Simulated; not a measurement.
# Filling a parabolic well with ω = 0.258 hartree*: electrons 31 to 34

Aim: add electrons one at a time to a parabolic well with ω = 0.258 hartree*, try the lowest free levels for each, keep the configuration of least energy, and see where shells close.

Program: a radial solver, version 2. Model: non-relativistic spin-polarised Kohn-Sham, LDA (Slater exchange, Perdew-Wang correlation), spherically averaged shells. All values are calculated.

### Step 1. The system

- well: a parabolic well with ω = 0.258 hartree*
- functional: LDA (Slater exchange, Perdew-Wang correlation)
- levels: named by radial order: 1s, 1p, 1d, 2s, 1f and so on
- units: effective atomic units, hartree* and bohr*
- configuration carried in: 1s2 1p6 1d10 2s2 1f(up 7, down 3) (N = 30, energy 104.853321)

The runs follow, count by count.

### Step 2. N = 31

Candidate: add 1f down. Settings:

```ini
kind = parabolic
xc = PW
omega = 0.258  # hartree
z = 0  # e
electrons = 31
background = 0  # e
configuration = 1s2 1p6 1d10 2s2 1f(up 7, down 4)
```

Started as:

```bash
$ python run_model.py task.json out
```

task.json names the series; the program runs every candidate in turn, and a move starts from the lowest state found so far. In the records, mag is the spin moment and err the last SCF error; their hartree and bohr are effective units.

From the run's result record (rounded, not every field):

```text
status: converged
energy_total [hartree]: 110.740357
energy_kinetic [hartree]: 5.382903
energy_external [hartree]: 38.91437
energy_hartree [hartree]: 72.97763
energy_xc [hartree]: -6.534544
energy_background [hartree]: 0.0
orbitals [level, occupation, hartree, mean radius in bohr]:
  - ["1s up", 1, 5.70904, 4.49624]
  - ["1p up", 3, 5.77288, 5.47116]
  - ["1d up", 5, 5.84924, 6.0694]
  - ["2s up", 1, 5.87521, 4.85799]
  - ["1f up", 7, 5.93837, 6.5048]
  - ["1s down", 1, 5.71485, 4.40133]
  - ["1p down", 3, 5.78139, 5.4275]
  - ["1d down", 5, 5.85898, 6.05471]
  - ["2s down", 1, 5.88067, 4.91565]
  - ["1f down", 4, 5.94855, 6.5052]
r2_mean [bohr^2]: 37.71715
mag [bohr magneton]: 3
err: 4.9e-10
```

Candidate: add 2p up. Changed: configuration = 1s2 1p6 1d10 2s2 1f(up 7, down 3) 2p(up 1, down 0).

Result:

```text
status: converged
energy_total [hartree]: 110.779774
energy_kinetic [hartree]: 5.404343
energy_external [hartree]: 38.93295
energy_hartree [hartree]: 72.9672
energy_xc [hartree]: -6.52473
energy_background [hartree]: 0.0
orbitals [level, occupation, hartree, mean radius in bohr]:
  - ["1s up", 1, 5.71006, 4.62572]
  - ["1p up", 3, 5.77044, 5.52141]
  - ["1d up", 5, 5.84541, 6.09143]
  - ["2s up", 1, 5.87839, 4.82952]
  - ["1f up", 7, 5.93388, 6.51415]
  - ["2p up", 1, 5.98871, 5.35094]
  - ["1s down", 1, 5.72422, 4.59627]
  - ["1p down", 3, 5.78538, 5.50814]
  - ["1d down", 5, 5.86072, 6.08649]
  - ["2s down", 1, 5.89227, 4.84245]
  - ["1f down", 3, 5.94935, 6.51692]
r2_mean [bohr^2]: 37.73517
mag [bohr magneton]: 5
err: 1.1e-09
```

Candidate: add 2p down. Changed: configuration = 1s2 1p6 1d10 2s2 1f(up 7, down 3) 2p(up 0, down 1).

Result:

```text
status: converged
energy_total [hartree]: 110.78681
energy_kinetic [hartree]: 5.405213
energy_external [hartree]: 38.9363
energy_hartree [hartree]: 72.96385
energy_xc [hartree]: -6.51855
energy_background [hartree]: 0.0
orbitals [level, occupation, hartree, mean radius in bohr]:
  - ["1s up", 1, 5.71536, 4.71712]
  - ["1p up", 3, 5.7734, 5.5599]
  - ["1d up", 5, 5.84731, 6.10317]
  - ["2s up", 1, 5.88528, 4.77392]
  - ["1f up", 7, 5.93543, 6.51507]
  - ["1s down", 1, 5.71808, 4.50235]
  - ["1p down", 3, 5.7818, 5.46534]
  - ["1d down", 5, 5.85833, 6.07301]
  - ["2s down", 1, 5.88533, 4.9051]
  - ["1f down", 3, 5.94735, 6.51559]
  - ["2p down", 1, 5.99551, 5.37302]
r2_mean [bohr^2]: 37.7384
mag [bohr magneton]: 3
err: 9.4e-10
```

Candidate: move 1f up to 1f down. Changed: configuration = 1s2 1p6 1d10 2s2 1f(up 6, down 5).

Result:

```text
status: converged
energy_total [hartree]: 110.74714
energy_kinetic [hartree]: 5.382083
energy_external [hartree]: 38.91708
energy_hartree [hartree]: 72.97528
energy_xc [hartree]: -6.527296
energy_background [hartree]: 0.0
orbitals [level, occupation, hartree, mean radius in bohr]:
  - ["1s up", 1, 5.71084, 4.46531]
  - ["1p up", 3, 5.77554, 5.45722]
  - ["1d up", 5, 5.85229, 6.0647]
  - ["2s up", 1, 5.87683, 4.87639]
  - ["1f up", 6, 5.94156, 6.50487]
  - ["1s down", 1, 5.71277, 4.43375]
  - ["1p down", 3, 5.77837, 5.44273]
  - ["1d down", 5, 5.85553, 6.05984]
  - ["2s down", 1, 5.87864, 4.89558]
  - ["1f down", 5, 5.94495, 6.50503]
r2_mean [bohr^2]: 37.71977
mag [bohr magneton]: 1
err: 1.2e-09
```

| candidate | configuration | above the lowest (hartree*) |
| --- | --- | --- |
| add 1f down | 1s2 1p6 1d10 2s2 1f(up 7, down 4) | lowest |
| add 2p up | 1s2 1p6 1d10 2s2 1f(up 7, down 3) 2p(up 1, down 0) | 0.0394 |
| add 2p down | 1s2 1p6 1d10 2s2 1f(up 7, down 3) 2p(up 0, down 1) | 0.0465 |
| move 1f up to 1f down | 1s2 1p6 1d10 2s2 1f(up 6, down 5) | 0.00678 |

Kept: 1s2 1p6 1d10 2s2 1f(up 7, down 4).

### Step 3. 32 electrons

Candidate: add 1f down. Settings:

```ini
kind = parabolic
xc = PW
omega = 0.258  # hartree
z = 0  # e
electrons = 32
background = 0  # e
configuration = 1s2 1p6 1d10 2s2 1f(up 7, down 5)
```

From the run's result record (rounded, not every field):

```text
status: converged
energy_total [hartree]: 116.750115
energy_kinetic [hartree]: 5.53873
energy_external [hartree]: 40.97697
energy_hartree [hartree]: 76.98466
energy_xc [hartree]: -6.750241
energy_background [hartree]: 0.0
orbitals [level, occupation, hartree, mean radius in bohr]:
  - ["1s up", 1, 5.83655, 4.48216]
  - ["1p up", 3, 5.90074, 5.49722]
  - ["1d up", 5, 5.97637, 6.11286]
  - ["2s up", 1, 5.99929, 4.91724]
  - ["1f up", 7, 6.06423, 6.55578]
  - ["1s down", 1, 5.84026, 4.41881]
  - ["1p down", 3, 5.90623, 5.46805]
  - ["1d down", 5, 5.98267, 6.10319]
  - ["2s down", 1, 6.00284, 4.9562]
  - ["1f down", 5, 6.07081, 6.55614]
r2_mean [bohr^2]: 38.47516
mag [bohr magneton]: 2
err: 1.7e-09
```

Candidate: add 2p up. Changed: configuration = 1s2 1p6 1d10 2s2 1f(up 7, down 4) 2p(up 1, down 0).

Result:

```text
status: converged
energy_total [hartree]: 116.790246
energy_kinetic [hartree]: 5.560112
energy_external [hartree]: 40.99608
energy_hartree [hartree]: 76.97174
energy_xc [hartree]: -6.737689
energy_background [hartree]: 0.0
orbitals [level, occupation, hartree, mean radius in bohr]:
  - ["1s up", 1, 5.83769, 4.61534]
  - ["1p up", 3, 5.89833, 5.54864]
  - ["1d up", 5, 5.97257, 6.13495]
  - ["2s up", 1, 6.00233, 4.88512]
  - ["1f up", 7, 6.05979, 6.56486]
  - ["2p up", 1, 6.11161, 5.3831]
  - ["1s down", 1, 5.84949, 4.6194]
  - ["1p down", 3, 5.91003, 5.55039]
  - ["1d down", 5, 5.98422, 6.13515]
  - ["2s down", 1, 6.01423, 4.87843]
  - ["1f down", 4, 6.07145, 6.56762]
r2_mean [bohr^2]: 38.49311
mag [bohr magneton]: 4
err: 9.1e-10
```

Candidate: add 2p down. Changed: configuration = 1s2 1p6 1d10 2s2 1f(up 7, down 4) 2p(up 0, down 1).

Result:

```text
status: converged
energy_total [hartree]: 116.795353
energy_kinetic [hartree]: 5.560768
energy_external [hartree]: 40.99851
energy_hartree [hartree]: 76.9693
energy_xc [hartree]: -6.73323
energy_background [hartree]: 0.0
orbitals [level, occupation, hartree, mean radius in bohr]:
  - ["1s up", 1, 5.84312, 4.71036]
  - ["1p up", 3, 5.90134, 5.58912]
  - ["1d up", 5, 5.97448, 6.1474]
  - ["2s up", 1, 6.00911, 4.82598]
  - ["1f up", 7, 6.06135, 6.56607]
  - ["1s down", 1, 5.84346, 4.52262]
  - ["1p down", 3, 5.90658, 5.50657]
  - ["1d down", 5, 5.98196, 6.12132]
  - ["2s down", 1, 6.00743, 4.94261]
  - ["1f down", 4, 6.06958, 6.56603]
  - ["2p down", 1, 6.11655, 5.39996]
r2_mean [bohr^2]: 38.49539
mag [bohr magneton]: 2
err: 1.6e-09
```

Candidate: move 1f up to 1f down. Changed: configuration = 1s2 1p6 1d10 2s2 1f(up 6, down 6).

Result:

```text
status: converged
energy_total [hartree]: 116.753404
energy_kinetic [hartree]: 5.538337
energy_external [hartree]: 40.97828
energy_hartree [hartree]: 76.98351
energy_xc [hartree]: -6.746727
energy_background [hartree]: 0.0
orbitals [level, occupation, hartree, mean radius in bohr]:
  - ["1s up", 1, 5.83834, 4.45083]
  - ["1p up", 3, 5.9034, 5.48295]
  - ["1d up", 5, 5.97942, 6.10813]
  - ["2s up", 1, 6.00097, 4.93633]
  - ["1f up", 6, 6.06743, 6.55593]
  - ["1s down", 1, 5.83834, 4.45083]
  - ["1p down", 3, 5.9034, 5.48295]
  - ["1d down", 5, 5.97942, 6.10813]
  - ["2s down", 1, 6.00097, 4.93633]
  - ["1f down", 6, 6.06743, 6.55593]
r2_mean [bohr^2]: 38.47639
mag [bohr magneton]: 0
err: 5.7e-10
```

| candidate | configuration | above the lowest (hartree*) |
| --- | --- | --- |
| add 1f down | 1s2 1p6 1d10 2s2 1f(up 7, down 5) | lowest |
| add 2p up | 1s2 1p6 1d10 2s2 1f(up 7, down 4) 2p(up 1, down 0) | 0.0401 |
| add 2p down | 1s2 1p6 1d10 2s2 1f(up 7, down 4) 2p(up 0, down 1) | 0.0452 |
| move 1f up to 1f down | 1s2 1p6 1d10 2s2 1f(up 6, down 6) | 0.00329 |

Lowest: 1s2 1p6 1d10 2s2 1f(up 7, down 5).

From the same record, its empty bound levels (hartree) and its density (bohr, e/bohr³):

```text
empty: [["2p up", 6.111], ["1g up", 6.1639], ["2d up", 6.2314], ["2p down", 6.1144], ["1g down", 6.1704], ["2d down", 6.2352]]
r: [0.2481, 0.8716, 1.495, 2.119, 2.742, 3.365, 3.989, 4.612, 5.236, 5.859, 6.483, 7.106, 7.73, 8.353, 8.977, 9.6, 10.22, 10.85, 11.47, 12.09]
n: [0.02089, 0.01952, 0.01714, 0.01474, 0.0133, 0.01337, 0.01484, 0.01689, 0.01835, 0.01811, 0.01562, 0.01137, 0.006751, 0.003191, 0.001178, 0.0003379, 7.556e-05, 1.277e-05, 1.739e-06, 1.839e-07]
```

### Step 4. N = 33

Candidate: add 1f down. Settings:

```ini
kind = parabolic
xc = PW
omega = 0.258  # hartree
z = 0  # e
electrons = 33
background = 0  # e
configuration = 1s2 1p6 1d10 2s2 1f(up 7, down 6)
```

From the run's result record (rounded, not every field):

```text
status: converged
energy_total [hartree]: 122.881682
energy_kinetic [hartree]: 5.690906
energy_external [hartree]: 43.07876
energy_hartree [hartree]: 81.0802
energy_xc [hartree]: -6.968191
energy_background [hartree]: 0.0
orbitals [level, occupation, hartree, mean radius in bohr]:
  - ["1s up", 1, 5.9628, 4.46594]
  - ["1p up", 3, 6.02738, 5.52192]
  - ["1d up", 5, 6.10233, 6.15555]
  - ["2s up", 1, 6.12232, 4.97782]
  - ["1f up", 7, 6.18897, 6.60614]
  - ["1s down", 1, 5.96457, 4.4342]
  - ["1p down", 3, 6.03004, 5.50727]
  - ["1d down", 5, 6.10538, 6.15075]
  - ["2s down", 1, 6.12407, 4.99755]
  - ["1f down", 6, 6.19217, 6.60636]
r2_mean [bohr^2]: 39.22292
mag [bohr magneton]: 1
err: 9.7e-10
```

Candidate: add 2p up. Changed: configuration = 1s2 1p6 1d10 2s2 1f(up 7, down 5) 2p(up 1, down 0).

Result:

```text
status: converged
energy_total [hartree]: 122.922373
energy_kinetic [hartree]: 5.71222
energy_external [hartree]: 43.09833
energy_hartree [hartree]: 81.06495
energy_xc [hartree]: -6.953128
energy_background [hartree]: 0.0
orbitals [level, occupation, hartree, mean radius in bohr]:
  - ["1s up", 1, 5.96406, 4.60267]
  - ["1p up", 3, 6.02501, 5.57457]
  - ["1d up", 5, 6.09856, 6.17771]
  - ["2s up", 1, 6.12524, 4.94216]
  - ["1f up", 7, 6.18457, 6.61496]
  - ["2p up", 1, 6.23345, 5.41544]
  - ["1s down", 1, 5.97369, 4.64024]
  - ["1p down", 3, 6.03367, 5.59122]
  - ["1d down", 5, 6.10678, 6.18283]
  - ["2s down", 1, 6.13523, 4.91526]
  - ["1f down", 5, 6.19266, 6.61756]
r2_mean [bohr^2]: 39.24073
mag [bohr magneton]: 3
err: 1.7e-09
```

Candidate: add 2p down. Changed: configuration = 1s2 1p6 1d10 2s2 1f(up 7, down 5) 2p(up 0, down 1).

Result:

```text
status: converged
energy_total [hartree]: 122.925675
energy_kinetic [hartree]: 5.712661
energy_external [hartree]: 43.0999
energy_hartree [hartree]: 81.06338
energy_xc [hartree]: -6.950264
energy_background [hartree]: 0.0
orbitals [level, occupation, hartree, mean radius in bohr]:
  - ["1s up", 1, 5.96961, 4.70117]
  - ["1p up", 3, 6.02806, 5.61706]
  - ["1d up", 5, 6.10048, 6.19086]
  - ["2s up", 1, 6.13191, 4.87958]
  - ["1f up", 7, 6.18613, 6.61645]
  - ["1s down", 1, 5.96775, 4.54068]
  - ["1p down", 3, 6.03034, 5.54643]
  - ["1d down", 5, 6.10463, 6.16871]
  - ["2s down", 1, 6.12857, 4.98103]
  - ["1f down", 5, 6.19091, 6.61579]
  - ["2p down", 1, 6.23665, 5.42693]
r2_mean [bohr^2]: 39.24216
mag [bohr magneton]: 1
err: 1.5e-09
```

| candidate | configuration | above the lowest (hartree*) |
| --- | --- | --- |
| add 1f down | 1s2 1p6 1d10 2s2 1f(up 7, down 6) | lowest |
| add 2p up | 1s2 1p6 1d10 2s2 1f(up 7, down 5) 2p(up 1, down 0) | 0.0407 |
| add 2p down | 1s2 1p6 1d10 2s2 1f(up 7, down 5) 2p(up 0, down 1) | 0.0440 |

Kept: 1s2 1p6 1d10 2s2 1f(up 7, down 6).

### Step 5. 34 electrons

Candidate: add 1f down. Settings:

```ini
kind = parabolic
xc = PW
omega = 0.258  # hartree
z = 0  # e
electrons = 34
background = 0  # e
configuration = 1s2 1p6 1d10 2s2 1f14
```

From the run's result record (rounded, not every field):

```text
status: converged
energy_total [hartree]: 129.134153
energy_kinetic [hartree]: 5.839607
energy_external [hartree]: 45.21953
energy_hartree [hartree]: 85.2632
energy_xc [hartree]: -7.188188
energy_background [hartree]: 0.0
orbitals [level, occupation, hartree, mean radius in bohr]:
  - ["1s up", 1, 6.08781, 4.44765]
  - ["1p up", 3, 6.15284, 5.54524]
  - ["1d up", 5, 6.22715, 6.19746]
  - ["2s up", 1, 6.24436, 5.03966]
  - ["1f up", 7, 6.31262, 6.6559]
  - ["1s down", 1, 6.08781, 4.44765]
  - ["1p down", 3, 6.15284, 5.54524]
  - ["1d down", 5, 6.22715, 6.19746]
  - ["2s down", 1, 6.24436, 5.03966]
  - ["1f down", 7, 6.31262, 6.6559]
r2_mean [bohr^2]: 39.96113
mag [bohr magneton]: 0
err: 9.9e-11
alpha [bohr^3]: 510.7866
```

Candidate: add 2p up. Changed: configuration = 1s2 1p6 1d10 2s2 1f(up 7, down 6) 2p(up 1, down 0).

Result:

```text
status: converged
energy_total [hartree]: 129.175275
energy_kinetic [hartree]: 5.860842
energy_external [hartree]: 45.23947
energy_hartree [hartree]: 85.24578
energy_xc [hartree]: -7.170818
energy_background [hartree]: 0.0
orbitals [level, occupation, hartree, mean radius in bohr]:
  - ["1s up", 1, 6.0892, 4.58775]
  - ["1p up", 3, 6.15051, 5.59916]
  - ["1d up", 5, 6.22341, 6.21972]
  - ["2s up", 1, 6.24714, 5.00063]
  - ["1f up", 7, 6.30827, 6.66448]
  - ["2p up", 1, 6.35428, 5.44803]
  - ["1s down", 1, 6.09684, 4.65894]
  - ["1p down", 3, 6.15632, 5.63073]
  - ["1d down", 5, 6.22841, 6.22959]
  - ["2s down", 1, 6.25532, 4.95293]
  - ["1f down", 6, 6.313, 6.66681]
r2_mean [bohr^2]: 39.97875
mag [bohr magneton]: 2
err: 5.2e-10
```

Candidate: add 2p down. Changed: configuration = 1s2 1p6 1d10 2s2 1f(up 7, down 6) 2p(up 0, down 1).

Result:

```text
status: converged
energy_total [hartree]: 129.176878
energy_kinetic [hartree]: 5.861064
energy_external [hartree]: 45.24024
energy_hartree [hartree]: 85.24501
energy_xc [hartree]: -7.169436
energy_background [hartree]: 0.0
orbitals [level, occupation, hartree, mean radius in bohr]:
  - ["1s up", 1, 6.09488, 4.68957]
  - ["1p up", 3, 6.1536, 5.64369]
  - ["1d up", 5, 6.22535, 6.23356]
  - ["2s up", 1, 6.25369, 4.93473]
  - ["1f up", 7, 6.30983, 6.66622]
  - ["1s down", 1, 6.09097, 4.55666]
  - ["1p down", 3, 6.1531, 5.58502]
  - ["1d down", 5, 6.22636, 6.21525]
  - ["2s down", 1, 6.24878, 5.02033]
  - ["1f down", 6, 6.31135, 6.66491]
  - ["2p down", 1, 6.35583, 5.45391]
r2_mean [bohr^2]: 39.97943
mag [bohr magneton]: 0
err: 6.4e-10
```

| candidate | configuration | above the lowest (hartree*) |
| --- | --- | --- |
| add 1f down | 1s2 1p6 1d10 2s2 1f14 | lowest |
| add 2p up | 1s2 1p6 1d10 2s2 1f(up 7, down 6) 2p(up 1, down 0) | 0.0411 |
| add 2p down | 1s2 1p6 1d10 2s2 1f(up 7, down 6) 2p(up 0, down 1) | 0.0427 |

The series goes on from 1s2 1p6 1d10 2s2 1f14.

### Step 6. Collected

| N | configuration | unpaired | chemical potential (hartree*) | addition energy (hartree*) | rms radius (bohr*) |
| --- | --- | --- | --- | --- | --- |
| 31 | 1s2 1p6 1d10 2s2 1f(up 7, down 4) | 3 | 5.887 | 0.123 | 6.14 |
| 32 | 1s2 1p6 1d10 2s2 1f(up 7, down 5) | 2 | 6.010 | 0.122 | 6.20 |
| 33 | 1s2 1p6 1d10 2s2 1f(up 7, down 6) | 1 | 6.132 | 0.121 | 6.26 |
| 34 | 1s2 1p6 1d10 2s2 1f14 | 0 | 6.252 | - | 6.32 |

Chemical potential E(N) - E(N-1); addition energy E(N+1) + E(N-1) - 2E(N).

Density of N = 34:

r (bohr*), 1000 × density and a bar:
```
     0.25      20.66 ##############################
     1.21      18.12 ##########################
     2.16      14.43 #####################
     3.11      12.90 ###################
     4.07      14.75 #####################
     5.02      17.85 ##########################
     5.97      18.32 ###########################
     6.92      13.84 ####################
     7.88       6.80 ##########
     8.83       1.96 ###
     9.78       0.32 
    10.74       0.03 
    11.69       0.00 
    12.64       0.00
```

### Step 7. Outcome

| quantity | value |
| --- | --- |
| closed shells at N | 34 |
| most unpaired electrons | 3 at N = 31 |
| polarisability at N = 34 | 510.8 bohr*³ |
| configuration at N = 34 | 1s2 1p6 1d10 2s2 1f14 |

Shells close at N = 34. Among the lowest states kept at each count, up to 3 electrons are unpaired (N = 31), since exchange favours parallel spins. In a parabolic well without a central charge the polarisability is N/ω² whatever the interaction, here 510.8. Only a few candidates are tried at each count, so a lower state may have been missed.
